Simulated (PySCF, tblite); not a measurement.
# C5H11ClGe2: geometry, infrared bands and NMR shifts

What infrared bands and NMR shifts should C5H11ClGe2 (`C#[C][GeH2][Ge@H]([CH2]C)[CH2]Cl`) show?

Computed with tblite 0.8.0 and PySCF 2.14.0, with density-fitted response routines of our own, on a single molecule in the gas phase. Atoms are numbered from 0 throughout.

**1. Starting geometry**

19 atoms, charge 0, multiplicity 1; geometry from: force field or distance geometry start.

Bonds of the start (Å): C0–C1 1.21, C1–Ge2 1.88, Ge2–Ge3 2.40, Ge3–C4 1.94, C4–C5 1.52, Ge3–C6 1.95, C6–Cl7 1.78, C0–H8 1.06, Ge2–H9 1.54, Ge2–H10 1.55, Ge3–H11 1.55, C4–H12 1.11, C4–H13 1.10, C5–H14 1.12, C5–H15 1.12, C5–H16 1.12, C6–H17 1.11, C6–H18 1.11.

**2. Relaxing the molecule with GFN2-xTB**

Job settings and geometry (Å):

```
{"job": {"kind": "relax", "xc": "GFN2-xTB", "basis": "xTB"}, "charge": 0, "multiplicity": 1}
C      2.609000     1.256800     1.726900
C      2.325000     0.621500     0.735400
Ge     1.906600    -0.396400    -0.793200
Ge    -0.412200    -1.005100    -0.705400
C     -1.539300     0.546400    -1.006000
C     -1.288700     1.624200     0.029000
C     -0.798700    -1.765100     1.048700
Cl     0.149900    -3.253700     1.281200
H      2.842300     1.821000     2.592100
H      2.766000    -1.674100    -0.827400
H      2.148600     0.454600    -2.069500
H     -0.707500    -2.075600    -1.787100
H     -1.323700     0.952200    -2.014400
H     -2.598600     0.234700    -0.977100
H     -1.950900     2.502000    -0.159700
H     -1.500200     1.234900     1.060700
H     -0.228100     1.970900    -0.014800
H     -0.526900    -1.042400     1.840300
H     -1.882300    -1.997600     1.127900
```

On the command line:

```
> OMP_NUM_THREADS=1 python probes_run.py task.json out
```

One launch serves the whole session: the jobs run in the order shown.

The program printed:

```text
step      E/eV     max force
  0    -669.88903    1.259
  1    -669.97156    2.161
  2    -669.97351    2.816
  3    -670.03156    0.332
  4    -670.04253    0.304
  5    -670.05987    0.388
  6    -670.06760    0.254
  7    -670.07696    0.236
  8    -670.08414    0.245
  9    -670.09169    0.228
 10    -670.09716    0.232
 11    -670.10030    0.149
 12    -670.10202    0.102
 13    -670.10344    0.090
 14    -670.10474    0.107
 15    -670.10586    0.097
 16    -670.10671    0.076
 17    -670.10731    0.063
 18    -670.10780    0.055
 19    -670.10828    0.065
 20    -670.10878    0.059
 21    -670.10929    0.065
 22    -670.10982    0.073
 23    -670.11034    0.077
 24    -670.11077    0.057
 25    -670.11108    0.038
 26    -670.11130    0.034
 27    -670.11151    0.041
 28    -670.11178    0.054
 29    -670.11213    0.059
 30    -670.11255    0.058
 31    -670.11303    0.062
 32    -670.11362    0.065
 33    -670.11425    0.059
 34    -670.11485    0.056
 35    -670.11537    0.048
 36    -670.11589    0.060
 37    -670.11649    0.063
 38    -670.11711    0.064
 39    -670.11759    0.050
 40    -670.11796    0.044
 41    -670.11834    0.042
 42    -670.11873    0.057
 43    -670.11909    0.054
 44    -670.11933    0.041
 45    -670.11948    0.028
 46    -670.11959    0.024
 47    -670.11970    0.030
 48    -670.11982    0.026
 49    -670.11992    0.024
 50    -670.12003    0.028
 51    -670.12014    0.032
 52    -670.12026    0.037
 53    -670.12040    0.040
 54    -670.12059    0.038
 55    -670.12081    0.034
 56    -670.12102    0.029
 57    -670.12121    0.028
 58    -670.12141    0.038
 59    -670.12163    0.043
 60    -670.12186    0.048
 61    -670.12207    0.036
 62    -670.12225    0.030
 63    -670.12243    0.031
 64    -670.12262    0.035
 65    -670.12278    0.032
 66    -670.12290    0.028
 67    -670.12301    0.026
 68    -670.12318    0.038
 69    -670.12344    0.054
 70    -670.12378    0.061
 71    -670.12414    0.051
 72    -670.12442    0.057
 73    -670.12479    0.065
 74    -670.12517    0.070
 75    -670.12586    0.052
 76    -670.12639    0.056
 77    -670.12696    0.065
 78    -670.12749    0.064
 79    -670.12803    0.061
 80    -670.12831    0.059
 81    -670.12858    0.057
 82    -670.12890    0.034
 83    -670.12910    0.036
 84    -670.12947    0.042
 85    -670.12968    0.040
 86    -670.13001    0.037
 87    -670.13027    0.031
 88    -670.13051    0.032
 89    -670.13073    0.033
 90    -670.13098    0.036
 91    -670.13126    0.040
 92    -670.13156    0.034
 93    -670.13178    0.035
 94    -670.13194    0.028
 95    -670.13203    0.021
 96    -670.13212    0.027
 97    -670.13219    0.018
 98    -670.13229    0.017
 99    -670.13234    0.017
100    -670.13245    0.020
101    -670.13255    0.023
102    -670.13265    0.019
103    -670.13273    0.017
104    -670.13279    0.019
105    -670.13287    0.024
106    -670.13300    0.035
107    -670.13314    0.096
108    -670.13333    0.030
109    -670.13350    0.032
110    -670.13360    0.021
111    -670.13368    0.022
112    -670.13378    0.019
113    -670.13383    0.015
114    -670.13387    0.016
115    -670.13390    0.016
116    -670.13395    0.019
117    -670.13400    0.017
118    -670.13404    0.011
119    -670.13406    0.013
120    -670.13409    0.014
121    -670.13412    0.017
122    -670.13418    0.020
123    -670.13422    0.015
124    -670.13426    0.019
125    -670.13429    0.016
126    -670.13435    0.023
127    -670.13444    0.034
128    -670.13456    0.034
129    -670.13466    0.022
130    -670.13470    0.014
131    -670.13473    0.016
132    -670.13476    0.021
133    -670.13482    0.024
134    -670.13490    0.027
135    -670.13497    0.020
136    -670.13500    0.011
137    -670.13502    0.009
```

Along the way: (not every step is listed)

| step | energy from step 0 (eV) | largest force (eV/Å) |
| --- | --- | --- |
| 0 | 0.0000 | 1.2593 |
| 1 | -0.0825 | 2.1614 |
| 2 | -0.0845 | 2.8157 |
| 3 | -0.1425 | 0.3321 |
| 4 | -0.1535 | 0.3043 |
| 5 | -0.1708 | 0.3878 |
| 6 | -0.1786 | 0.2540 |
| 7 | -0.1879 | 0.2355 |
| 8 | -0.1951 | 0.2446 |
| 20 | -0.2197 | 0.0595 |
| 32 | -0.2246 | 0.0652 |
| 44 | -0.2303 | 0.0411 |
| 56 | -0.2320 | 0.0293 |
| 68 | -0.2341 | 0.0376 |
| 80 | -0.2393 | 0.0587 |
| 92 | -0.2425 | 0.0339 |
| 104 | -0.2438 | 0.0188 |
| 116 | -0.2449 | 0.0192 |
| 128 | -0.2455 | 0.0344 |
| 132 | -0.2457 | 0.0214 |
| 133 | -0.2458 | 0.0236 |
| 134 | -0.2459 | 0.0267 |
| 135 | -0.2459 | 0.0200 |
| 136 | -0.2460 | 0.0107 |
| 137 | -0.2460 | 0.0090 |

Distances of close pairs at the start and the end, largest changes first:

| bond | before (Å) | after (Å) | change (Å) |
| --- | --- | --- | --- |
| Ge3–C4 | 1.941 | 1.998 | +0.057 |
| Ge3–C6 | 1.950 | 1.998 | +0.048 |
| Ge2–H10 | 1.553 | 1.512 | -0.041 |
| Ge2–H9 | 1.540 | 1.502 | -0.038 |
| C5–H15 | 1.123 | 1.089 | -0.034 |
| C5–H14 | 1.116 | 1.089 | -0.027 |
| C5–H16 | 1.117 | 1.091 | -0.026 |
| Ge3–H11 | 1.550 | 1.525 | -0.025 |

The end geometry stands in the next job.

**3. Harmonic vibrations with GFN2-xTB**

Job settings and geometry (Å):

```
{"job": {"kind": "ir", "xc": "GFN2-xTB", "basis": "xTB"}, "charge": 0, "multiplicity": 1}
C      2.615356     0.968769     1.858523
C      2.372367     0.413853     0.819172
Ge     1.875450    -0.460738    -0.792540
Ge    -0.480316    -0.966841    -0.742599
C     -1.694829     0.594464    -1.025977
C     -1.306566     1.758932    -0.126039
C     -0.751583    -1.758702     1.071661
Cl     0.744479    -2.649428     1.428789
H      2.854918     1.451564     2.763560
H      2.787947    -1.642335    -0.956076
H      2.254799     0.507848    -1.890003
H     -0.861048    -2.083284    -1.709083
H     -1.635573     0.897859    -2.071567
H     -2.726283     0.297346    -0.835080
H     -1.930277     2.629686    -0.321865
H     -1.420059     1.488156     0.922741
H     -0.265593     2.040228    -0.290851
H     -0.867922    -1.013220     1.854563
H     -1.575068    -2.464905     1.130192
```

The program printed:

```text
mode    cm-1     km/mol
  1      18.9      0.85
  2      35.3      0.32
  3      39.3      0.12
  4      56.8      0.12
  5      72.3      0.95
  6      95.9      3.24
  7     118.9      0.82
  8     183.6      3.03
  9     208.7      2.07
 10     223.9      0.32
 11     245.3     13.79
 12     253.3      7.10
 13     270.9      9.69
 14     382.8     29.41
 15     507.8     34.63
 16     513.9     18.89
 17     549.5     97.41
 18     579.4     12.27
 19     606.9      0.73
 20     615.8    505.25
 21     650.5     27.91
 22     678.7     74.85
 23     686.9    158.80
 24     703.3     27.46
 25     717.4     26.40
 26     742.1    102.55
 27     837.3    202.06
 28     952.5      5.35
 29    1001.2      6.91
 30    1065.7      7.21
 31    1070.7      3.12
 32    1152.2      0.66
 33    1224.6      2.94
 34    1240.8      5.75
 35    1410.9      3.33
 36    1415.4      2.34
 37    1460.6      0.93
 38    1493.6      3.59
 39    1502.9      4.46
 40    1829.2    528.36
 41    1895.2    396.64
 42    1977.2    462.19
 43    2182.0     11.71
 44    2962.2     28.45
 45    2974.3     24.32
 46    2982.8      9.32
 47    2989.3     34.78
 48    2992.3     20.26
 49    3010.2     54.48
 50    3017.8     31.14
 51    3341.1      0.01
```

Which atoms move in the most intense modes:

| cm⁻¹ | km/mol | atoms |
| --- | --- | --- |
| 550 | 97.4 | C6 37 %, H11 17 %, Ge3 14 %, C4 12 % |
| 616 | 505.2 | H11 44 %, H9 24 %, H10 11 % |
| 687 | 158.8 | H8 50 %, H10 29 % |
| 742 | 102.5 | H11 32 %, H18 20 %, C6 19 %, H17 18 % |
| 837 | 202.1 | H10 48 %, H9 48 % |
| 1829 | 528.4 | H11 98 % |
| 1895 | 396.6 | H10 86 %, H9 13 % |
| 1977 | 462.2 | H9 86 %, H10 12 % |

**4. Shielding tensors: PBE0/pcSseg-1**

The job, as its differences from that of step 3:

```diff
@@ -1,2 +1,2 @@
-{"job": {"kind": "ir", "xc": "GFN2-xTB", "basis": "xTB"}, "charge": 0, "multiplicity": 1}
+{"job": {"kind": "nmr", "xc": "PBE0", "basis": "pcSseg-1"}, "charge": 0, "multiplicity": 1}
 C      2.615356     0.968769     1.858523
```

Level: GIAO PBE0/pcSseg-1 NMR shielding, non-relativistic, gas phase.

The program printed:

```text
coarse grid: 74240 points
cycle   1  E = -4809.7600553245  dE = -7.116e-01  |g| = 1.266e+00  |ddm| = 4.193e+00
cycle   2  E = -4809.7050704888  dE =  5.498e-02  |g| = 1.297e+00  |ddm| = 1.530e+00
cycle   3  E = -4809.8921976485  dE = -1.871e-01  |g| = 1.289e-01  |ddm| = 9.505e-01
cycle   4  E = -4809.8949666436  dE = -2.769e-03  |g| = 4.814e-02  |ddm| = 1.648e-01
cycle   5  E = -4809.8954997982  dE = -5.332e-04  |g| = 1.537e-02  |ddm| = 4.784e-02
cycle   6  E = -4809.8955515403  dE = -5.174e-05  |g| = 6.393e-03  |ddm| = 1.645e-02
cycle   7  E = -4809.8955613592  dE = -9.819e-06  |g| = 1.280e-03  |ddm| = 5.376e-03
final grid: 152960 points
cycle   8  E = -4809.8955497737  dE =  2.207e-07  |g| = 1.746e-03  |ddm| = 3.827e-03
cycle   9  E = -4809.8955481696  dE =  1.604e-06  |g| = 3.083e-03  |ddm| = 3.728e-03
cycle  10  E = -4809.8955504621  dE = -2.293e-06  |g| = 5.695e-04  |ddm| = 2.342e-03
cycle  11  E = -4809.8955505446  dE = -8.251e-08  |g| = 6.190e-05  |ddm| = 5.035e-04
cycle  12  E = -4809.8955505454  dE = -7.576e-10  |g| = 9.671e-06  |ddm| = 6.316e-05
converged SCF energy = -4809.8955505454

GIAO shielding tensors (ppm)
atom      isotropic    diamagn.    paramagn.     s11        s22        s33       span
  0 C       82.340     259.473    -177.133     -4.481     -1.156    252.657    257.139
  1 C      100.180     268.991    -168.811      2.595      5.533    292.411    289.816
  2 Ge    1621.111    2753.065   -1131.955   1572.035   1612.765   1678.532    106.497
  3 Ge    1408.554    2754.165   -1345.611   1232.396   1458.355   1534.911    302.514
  4 C      172.546     250.893     -78.347    167.724    171.326    178.589     10.865
  5 C      173.295     248.888     -75.593    163.650    171.665    184.570     20.920
  6 C      156.896     250.399     -93.503    129.542    144.786    196.359     66.817
  7 Cl     882.436    1146.883    -264.447    745.349    864.318   1037.640    292.292
  8 H       29.887      33.322      -3.434     24.164     24.532     40.966     16.802
  9 H       27.307      27.337      -0.030     20.803     21.816     39.302     18.500
 10 H       27.633      27.587       0.046     21.036     21.950     39.913     18.877
 11 H       26.970      29.260      -2.289     20.577     21.838     38.496     17.920
 12 H       30.617      30.555       0.063     25.562     28.159     38.131     12.568
 13 H       30.613      30.587       0.027     25.325     28.405     38.111     12.786
 14 H       30.167      28.705       1.462     24.597     27.004     38.900     14.303
 15 H       30.460      32.326      -1.867     25.776     30.117     35.486      9.709
 16 H       30.274      32.090      -1.816     24.330     31.488     35.005     10.674
 17 H       28.293      31.443      -3.150     22.917     27.486     34.476     11.559
 18 H       28.504      29.675      -1.171     21.880     27.375     36.258     14.378
```

Wall time 2 min (1 thread of Arm Neoverse N1, shared host); peak memory 1.2 GiB.

The references, computed at this level on geometries of the same kind, shield at (ppm): ¹H TMS 31.72, ¹³C TMS 186.9, ⁷³Ge GeMe4 1331, ³⁵Cl HCl 950. Their shielding less the atom's gives the shift. The references are single molecules in the gas phase. Atoms listed in one row are averaged.

| atoms | environment | σ (ppm) | δ (ppm) |
| --- | --- | --- | --- |
| C0 | terminal alkyne carbon | 82.3 | 104.6 |
| C1 | alkyne carbon | 100.2 | 86.7 |
| C6 | sp3 CH2 bonded to Cl and Ge | 156.9 | 30.0 |
| C4 | sp3 CH2 bonded to Ge | 172.5 | 14.4 |
| C5 | methyl carbon | 173.3 | 13.6 |
| H11 | hydrogen on a germanium bonded to 2 C, Ge | 26.97 | 4.75 |
| H9 | hydrogen on a germanium bonded to C, Ge | 27.31 | 4.41 |
| H10 | hydrogen on a germanium bonded to C, Ge | 27.63 | 4.08 |
| H17 | hydrogen on an sp3 CH2 bonded to Cl and Ge | 28.29 | 3.42 |
| H18 | hydrogen on an sp3 CH2 bonded to Cl and Ge | 28.50 | 3.21 |
| H8 | hydrogen on a terminal alkyne carbon | 29.89 | 1.83 |
| H14, H15, H16 | hydrogen on a methyl carbon | 30.30 | 1.42 |
| H13 | hydrogen on an sp3 CH2 bonded to Ge | 30.61 | 1.10 |
| H12 | hydrogen on an sp3 CH2 bonded to Ge | 30.62 | 1.10 |
| Ge3 | germanium bonded to 2 C, Ge, H | 1409 | -78 |
| Ge2 | germanium bonded to C, Ge, 2 H | 1621 | -290 |
| Cl7 | chlorine bonded to C | 882 | 67 |

The run also stored atomic charges by several schemes (e):

| atoms | Mulliken | IAO | Hirshfeld | ESP fit |
| --- | --- | --- | --- | --- |
| C0 | -0.32 | -0.21 | -0.10 | -0.45 |
| C1 | -0.12 | -0.28 | -0.16 | 0.01 |
| Ge2 | 0.29 | 0.39 | 0.24 | 0.08 |
| Ge3 | 0.36 | 0.53 | 0.28 | 0.36 |
| C4 | -0.51 | -0.48 | -0.14 | -0.10 |
| C5 | -0.28 | -0.41 | -0.12 | -0.08 |
| C6 | -0.43 | -0.49 | -0.12 | -0.46 |
| Cl7 | -0.14 | -0.08 | -0.04 | -0.12 |

Mayer bond orders: C0–C1 2.69, C1–Ge2 0.75, Ge2–Ge3 0.94, Ge3–C4 0.96, C4–C5 1.03, Ge3–C6 0.88, C6–Cl7 0.94.

**5. Results**

| quantity | value |
| --- | --- |
| strongest single infrared mode (GFN2-xTB) | 1829 cm⁻¹, 528 km/mol |
| zero-point energy (GFN2-xTB) | 82.5 kcal/mol |
| ¹³C shifts against TMS (PBE0/pcSseg-1) | 104.6, 86.7, 30.0, 14.4, 13.6 ppm |
| ¹H shifts against TMS (PBE0/pcSseg-1, means over atoms taken as alike) | 4.75, 4.41, 4.08, 3.42, 3.21, 1.83, 1.42, 1.10, 1.10 ppm |
| ⁷³Ge shifts against GeMe4 (PBE0/pcSseg-1) | -78, -290 ppm |
| ³⁵Cl shifts against HCl (PBE0/pcSseg-1) | 67 ppm |

**Reading.** Relaxing lowered the energy by 0.246 eV in 137 steps; the close pair that moved most is Ge3–C4, from 1.941 to 1.998 Å. No mode is imaginary among the 51: a minimum at this level. The strongest single mode, at 1829 cm⁻¹, moves mainly H11. Unscaled tight-binding wavenumbers are off by several per cent, some by more. Its intensities can rank the bands wrongly. Spin-orbit coupling is left out, which matters for shieldings and couplings at and beside the heavy atoms.
